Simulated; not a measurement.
# CH6GeO4: inputs that go wrong

Aim: try 3 inputs for CH6GeO4 as typed, read how each ends, and find what has to change.

Computed with an electronic-structure code, Gaussian basis. Level: the settings change from run to run.

## Step 1: The geometry

The geometry comes from an earlier relaxation with PBE0-D4 in a triple-zeta def2 set; it is a stationary point, not always the lowest conformer.

SMILES `C[O][Ge]([OH])([OH])[OH]`, 12 atoms, charge 0, spin multiplicity 1.

Atoms are counted from 1 here; the program's logs count them from 0.

Bond lengths: C1–O2 1.415 Å, C1–H7 1.091 Å, C1–H8 1.095 Å, C1–H9 1.095 Å, O2–Ge3 1.752 Å, Ge3–O4 1.757 Å, Ge3–O5 1.757 Å, Ge3–O6 1.757 Å, O4–H10 0.961 Å, O5–H11 0.961 Å, O6–H12 0.961 Å. Angles: O2–C1–H7 107.4°, O2–C1–H8 111.9°, O2–C1–H9 111.9°, H7–C1–H8 108.6°, H7–C1–H9 108.6°, H8–C1–H9 108.4°, C1–O2–Ge3 119.3°, O2–Ge3–O4 102.3°, O2–Ge3–O5 113.2°, O2–Ge3–O6 113.1°, O4–Ge3–O5 113.3°, O4–Ge3–O6 113.3°, O5–Ge3–O6 102.1°, Ge3–O4–H10 111.9°, Ge3–O5–H11 112.0°, Ge3–O6–H12 112.0°.

## Step 2: Attempt 1

in.yaml reads:

```yaml
crystal:
  periodic: [false, false, false]
  atoms:
    - {symbol: C, position_ang: [-0.616768, -1.288006, 1.199438]}
    - {symbol: O, position_ang: [0.499895, -0.746260, 0.647864]}
    - {symbol: Ge, position_ang: [0.343385, 0.499336, -0.472057]}
    - {symbol: O, position_ang: [1.949069, 0.838334, -0.860182]}
    - {symbol: O, position_ang: [-0.591209, 0.074587, -1.810100]}
    - {symbol: O, position_ang: [-0.492829, 1.832853, 0.133499]}
    - {symbol: H, position_ang: [-0.307141, -2.030723, 1.870416]}
    - {symbol: H, position_ang: [-1.237613, -1.729619, 0.474592]}
    - {symbol: H, position_ang: [-1.180119, -0.573951, 1.727326]}
    - {symbol: H, position_ang: [2.016231, 1.516408, -1.481617]}
    - {symbol: H, position_ang: [-0.235586, -0.644119, -2.265332]}
    - {symbol: H, position_ang: [-0.073298, 2.198360, 0.868792]}
basis:
  gaussian: {orbitals: STO-3G}
hamiltonian: {xc: {name: r2SCANh}}
scf: {lower_state_search: full}
outputs: {forces: true}
```

Launch:

```sh
> dft run in.yaml --threads 4 --pin off --events-out ev --progress --plain --max-ram 11315MiB
```

Log:

```text
Error: YAML parse error: error: line 20 column 1: unknown field `outputs`, expected one of crystal, accuracy, basis, kpoints, hamiltonian, magnetization, projection, total_charge, correlation, batch, efield, external_charges, scf, relax, neb, saddle, md, ramp, phonons, dielectric, real_time, elastic, magnetic_configurations, gw, evaluate, workflow, output, checkpoint, execution
  --> <input>:20:1
   |
18 | hamiltonian: {xc: {name: r2SCANh}}
19 | scf: {lower_state_search: full}
20 | outputs: {forces: true}
   | ^ unknown field `outputs`, expected one of crystal, accuracy, basis, kpoints, hamiltonian, magnetization, projection, total_charge, correlation, batch, efield, external_charges, scf, relax, neb, saddle, md, ramp, phonons, dielectric, real_time, elastic, magnetic_configurations, gw, evaluate, workflow, output, checkpoint, execution
```

It took 0.05 s on 4 threads of AMD EPYC 9R45, shared host.

What is wrong: The program refused the input. The input holds a key that doesn't belong there. Its coordinates are also moved off the relaxed structure. Fix: remove the key, or spell it as the input reference has it.

## Step 3: Attempt 2

in.yaml reads:

```yaml
crystal:
  periodic: [false, false, false]
  atoms:
    - {symbol: C, position_ang: [-0.642467, -1.341673, 1.249415]}
    - {symbol: O, position_ang: [0.520724, -0.777355, 0.674858]}
    - {symbol: Ge, position_ang: [0.357692, 0.520142, -0.491726]}
    - {symbol: O, position_ang: [2.030281, 0.873264, -0.896023]}
    - {symbol: O, position_ang: [-0.615843, 0.077694, -1.885520]}
    - {symbol: O, position_ang: [-0.513364, 1.909222, 0.139062]}
    - {symbol: H, position_ang: [-0.319938, -2.115336, 1.948350]}
    - {symbol: H, position_ang: [-1.289181, -1.801686, 0.494366]}
    - {symbol: H, position_ang: [-1.229291, -0.597866, 1.799298]}
    - {symbol: H, position_ang: [2.100240, 1.579592, -1.543351]}
    - {symbol: H, position_ang: [-0.245402, -0.670957, -2.359721]}
    - {symbol: H, position_ang: [-0.076352, 2.289958, 0.904992]}
basis:
  gaussian: {orbitals: aug-cc-pVTZ}
hamiltonian: {xc: {name: r2SCANh}, dispersion: d3bj}
kpoints: {mp_grid: {grid: [2, 2, 2]}}
output: {forces: true}
```

The command is unchanged.

Log:

```text
Error: invalid value for `basis.gaussian`: such a run doesn't read kpoints; remove what it names
```

It took 0.05 s on 4 threads of AMD EPYC 9R45, shared host.

What is wrong: The program refused the input. The input holds a key that doesn't belong there. 

## Step 4: Attempt 3

in.yaml reads:

```yaml
crystal:
  periodic: [false, false, false]
  atoms:
    - {symbol: C, position_ang: [-0.627438, -1.429137, 1.132856]}
    - {symbol: O, position_ang: [0.503320, -0.824868, 0.673767]}
    - {symbol: Ge, position_ang: [0.352614, 0.545558, -0.423262]}
    - {symbol: O, position_ang: [2.000161, 0.772135, -0.913926]}
    - {symbol: O, position_ang: [-0.628113, 0.133586, -1.880057]}
    - {symbol: O, position_ang: [-0.506478, 1.869815, 0.218976]}
    - {symbol: H, position_ang: [-0.289777, -2.175143, 1.890410]}
    - {symbol: H, position_ang: [-1.231875, -1.838298, 0.463621]}
    - {symbol: H, position_ang: [-1.300317, -0.691751, 1.814602]}
    - {symbol: H, position_ang: [2.160258, 1.569897, -1.688667]}
    - {symbol: H, position_ang: [-0.317392, -0.769281, -2.396570]}
    - {symbol: H, position_ang: [-0.085577, 2.376841, 0.966461]}
basis:
  gaussian: {orbitals: cc-pVTZ}
magnetization: {spin_polarized: true, initial_magnetization: 1}
hamiltonian: {xc: {name: B97}}
```

Same command.

Log:

```text
Error: a molecule whose nuclei and cores have a total charge of 76 cannot have a net charge of 0 together with 1 unpaired electrons
```

Run time: 0.05 s. Hardware: 4 threads of AMD EPYC 9R45, shared host.

Diagnosis: The program refused the input. The number of unpaired electrons doesn't fit the electron count. Its coordinates are also moved off the relaxed structure. Fix: make charge and initial_magnetization agree: an even electron count takes an even number of unpaired electrons.

## Step 5: Summary

```tsv
attempt	level	ended	cause	time
1	r2SCANh/STO-3G	refused	the input holds a key that doesn't belong there	0.05 s
2	r2SCANh/aug-cc-pVTZ	refused	the input holds a key that doesn't belong there	0.05 s
3	B97/cc-pVTZ	refused	the number of unpaired electrons doesn't fit the electron count	0.05 s
```

**Reading.** 3 refused. A refusal costs next to no computing time.
